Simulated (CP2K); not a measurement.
# CBr2Cl2 (dibromodichloromethane) at PM3

What is the vertical ionisation energy of CBr2Cl2 (dibromodichloromethane) at PM3? 

The results are computed with CP2K 2026.2.

8 further runs of the same task are left out: 5 that didn't finish, 3 set aside as unsound or not needed.

## (1) Starting point

CBr2Cl2 has 5 atoms, charge 0, and is taken as a singlet. As SMILES, `ClC(Cl)(Br)Br`. Geometry: relaxed at PBE0-D4/def2-TZVP.

Bond lengths: Cl1–C2 1.756 Å, C2–Cl3 1.755 Å, C2–Br4 1.940 Å, C2–Br5 1.940 Å. Angles: Cl1–C2–Cl3 109.9°, Cl1–C2–Br4 109.5°, Cl1–C2–Br5 109.4°, Cl3–C2–Br4 109.5°, Cl3–C2–Br5 109.5°, Br4–C2–Br5 109.1°.

## (2) A single-point energy at PM3

molecule.pdb reads:

```
HETATM    1 Cl   MOL A   1       0.576  -0.932   1.412  1.00  0.00          CL
HETATM    2 C    MOL A   1      -0.010  -0.015   0.034  1.00  0.00           C
HETATM    3 Cl   MOL A   1      -1.437   0.900   0.489  1.00  0.00          CL
HETATM    4 Br   MOL A   1      -0.455  -1.232  -1.410  1.00  0.00          BR
HETATM    5 Br   MOL A   1       1.375   1.204  -0.566  1.00  0.00          BR
END
```

molecule.inp reads:

```
&GLOBAL
  PROJECT_NAME molecule
  RUN_TYPE ENERGY
  PRINT_LEVEL MEDIUM
&END GLOBAL

&FORCE_EVAL
  METHOD Quickstep
  &DFT
    # Quickstep
    &QS
      METHOD PM3
      EPS_DEFAULT 1.0E-10
      &SE
        &COULOMB
          CUTOFF [angstrom] 50
          RC_RANGE [angstrom] 0
        &END COULOMB
        &EXCHANGE
          CUTOFF [angstrom] 50
          RC_RANGE [angstrom] 0
        &END EXCHANGE
      &END SE
    &END QS
    # isolated system
    &POISSON
      PERIODIC NONE
      POISSON_SOLVER ANALYTIC
    &END POISSON
    # SCF settings
    &SCF
      SCF_GUESS ATOMIC
      EPS_SCF 1.0E-07
      MAX_SCF 150
      ADDED_MOS 2
      &DIAGONALIZATION
        ALGORITHM STANDARD
      &END DIAGONALIZATION
      &MIXING
        METHOD DIRECT_P_MIXING
        ALPHA 0.4
      &END MIXING
    &END SCF
    &PRINT
      &MOMENTS
        PERIODIC F
        REFERENCE COM
        MAX_MOMENT 1
      &END MOMENTS
      &MO ON
        ENERGIES T
        OCCUPATION_NUMBERS T
        NDIGITS 6
        &EACH
          QS_SCF 0
        &END EACH
        ADD_LAST NUMERIC
      &END MO
      &HIRSHFELD OFF
      &END HIRSHFELD
    &END PRINT
  &END DFT
  &SUBSYS
    &CELL
      ABC 12.8 12.4 12.8
      PERIODIC NONE
    &END CELL
    &TOPOLOGY
      COORD_FILE_NAME molecule.pdb
      COORD_FILE_FORMAT PDB
      CONN_FILE_FORMAT OFF
      &CENTER_COORDINATES
      &END CENTER_COORDINATES
    &END TOPOLOGY
  &END SUBSYS
&END FORCE_EVAL
```

Launch:

```console
$ OMP_NUM_THREADS=1 cp2k.psmp molecule.inp > molecule.out
```

The program printed:

```text
CP2K| version string:                                       CP2K version 2026.2
[...]
 GLOBAL| Method name                                                        CP2K
[...]
 GLOBAL| Run type                                                         ENERGY
[...]
                             - Atoms:                                          5
[...]
                             - Spherical basis functions:                     20
[...]
 Number of electrons:                                                         32
[...]
     1 P_Mix/Diag. 0.40E+00    0.0     0.58055762       -50.5148828003 -5.05E+01
[...]
    26 DIIS/Diag.  0.47E-07    0.0     0.00000004       -53.6077415624 -2.84E-14
  *** SCF run converged in    26 steps ***
  Core-core repulsion energy [eV]:                           2112.06736673873183
  Core Hamiltonian energy [eV]:                             -2334.82349401302781
  Two-electron integral energy [eV]:                        -2471.96941212758111
  Electronic energy [eV]:                                   -3570.80820007681814
  Total energy [eV]:                                        -1458.74083333808653
  Atomic reference energy [eV]:                              1458.94346086191445
  Heat of formation [kcal/mol]:                                 4.67270207550969
[...]
 SE_DIPOLE| Moment [Debye]          0.16675002      -0.00011882      -0.35778381
 SE_DIPOLE| Derivative [a.u.]       0.00000000       0.00000000       0.00000000
 ENERGY| Total FORCE_EVAL ( QS ) energy [hartree]            -53.607741562420330
[...]
```

Wall time 0.49 s (1 thread of Arm Neoverse N1, shared host); peak memory 0.3 GiB.

## (3) The doublet cation, same level

molecule.pdb is that of step 2.

calc.inp reads:

```
&GLOBAL
  PROJECT_NAME calc
  RUN_TYPE ENERGY
  PRINT_LEVEL MEDIUM
&END GLOBAL
&FORCE_EVAL
  METHOD QS
  &DFT
    CHARGE 1
    MULTIPLICITY 2
    SPIN_POLARIZED T
    &QS
      METHOD PM3
      EPS_DEFAULT 1.0E-10
      &SE
        &COULOMB
          CUTOFF [angstrom] 50
          RC_RANGE [angstrom] 0
        &END COULOMB
        &EXCHANGE
          CUTOFF [angstrom] 50
          RC_RANGE [angstrom] 0
        &END EXCHANGE
      &END SE
    &END QS
    &POISSON
      PERIODIC NONE
      POISSON_SOLVER ANALYTIC
    &END POISSON
    &SCF
      SCF_GUESS ATOMIC
      EPS_SCF 1.0E-07
      MAX_SCF 40
      &OT ON
        MINIMIZER CG
        PRECONDITIONER FULL_SINGLE_INVERSE
      &END OT
      &OUTER_SCF
        EPS_SCF 1.0E-07
        MAX_SCF 10
      &END OUTER_SCF
    &END SCF
    &PRINT
      &MOMENTS
        PERIODIC F
        REFERENCE COM
        MAX_MOMENT 1
      &END MOMENTS
      &MO_CUBES
        NLUMO 3
        NHOMO -1
        WRITE_CUBE F
      &END MO_CUBES
      &HIRSHFELD OFF
      &END HIRSHFELD
    &END PRINT
  &END DFT
  &SUBSYS
    &CELL
      ABC [angstrom] 12.8 12.4 12.8
      PERIODIC NONE
    &END CELL
    &TOPOLOGY
      COORD_FILE_NAME molecule.pdb
      COORD_FILE_FORMAT PDB
      CONN_FILE_FORMAT OFF
      &CENTER_COORDINATES
      &END CENTER_COORDINATES
    &END TOPOLOGY
  &END SUBSYS
&END FORCE_EVAL
```

Launch:

```console
$ OMP_NUM_THREADS=1 cp2k.psmp -i calc.inp > calc.out 2>&1
```

The program printed:

```text
CP2K| version string:                                       CP2K version 2026.2
[...]
 GLOBAL| Method name                                                        CP2K
[...]
 GLOBAL| Run type                                                         ENERGY
[...]
                             - Atoms:                                          5
[...]
                             - Spherical basis functions:                     20
[...]
 Number of electrons:                                                         16
[...]
     1 OT CG       0.80E-01    0.0     0.19187122       -50.0261452364 -5.00E+01
[...]
     2 OT CG       0.11E+00    0.0     0.00000009       -53.2207487430 -1.83E-12
  *** SCF run converged in     2 steps ***
  Core-core repulsion energy [eV]:                           2112.06736673873183
  Core Hamiltonian energy [eV]:                             -2264.13013448354468
  Two-electron integral energy [eV]:                        -2592.29491086731286
  Electronic energy [eV]:                                   -3560.27758991720111
  Total energy [eV]:                                        -1448.21022317846951
  Atomic reference energy [eV]:                              1458.94346086191445
  Heat of formation [kcal/mol]:                               247.51436060074127
[...]
 SE_DIPOLE| Moment [Debye]         -0.54875695       2.28491962      -5.41833082
 SE_DIPOLE| Derivative [a.u.]       0.00000000       0.00000000       0.00000000
 *** WARNING in qs_scf_post_se.F:140 :: Printing of MO cube files not ***
 *** implemented for Semi-Empirical method.                           ***
 ENERGY| Total FORCE_EVAL ( QS ) energy [hartree]            -53.220748742976497
[...]
```

It took 4.5 s on 1 thread of Arm Neoverse N1, shared host; peak memory 0.3 GiB.

## (4) Summary of results

Level: PM3.

| quantity | value |
| --- | --- |
| singlet CBr2Cl2: total energy | -53.60774 Eh |
| singlet CBr2Cl2: dipole moment | 0.39 D |
| singlet CBr2Cl2: HOMO energy | -10.94 eV |
| singlet CBr2Cl2: LUMO energy | -1.75 eV |
| singlet CBr2Cl2: HOMO–LUMO gap | 9.19 eV |
| singlet CBr2Cl2: heat of formation | 4.7 kcal/mol |
| doublet cation: total energy | -53.22075 Eh |
| doublet cation: heat of formation | 247.5 kcal/mol |
| vertical ionisation energy (to the doublet cation) | 10.531 eV |

What this shows: The vertical ionisation energy comes to 10.53 eV (243 kcal/mol).
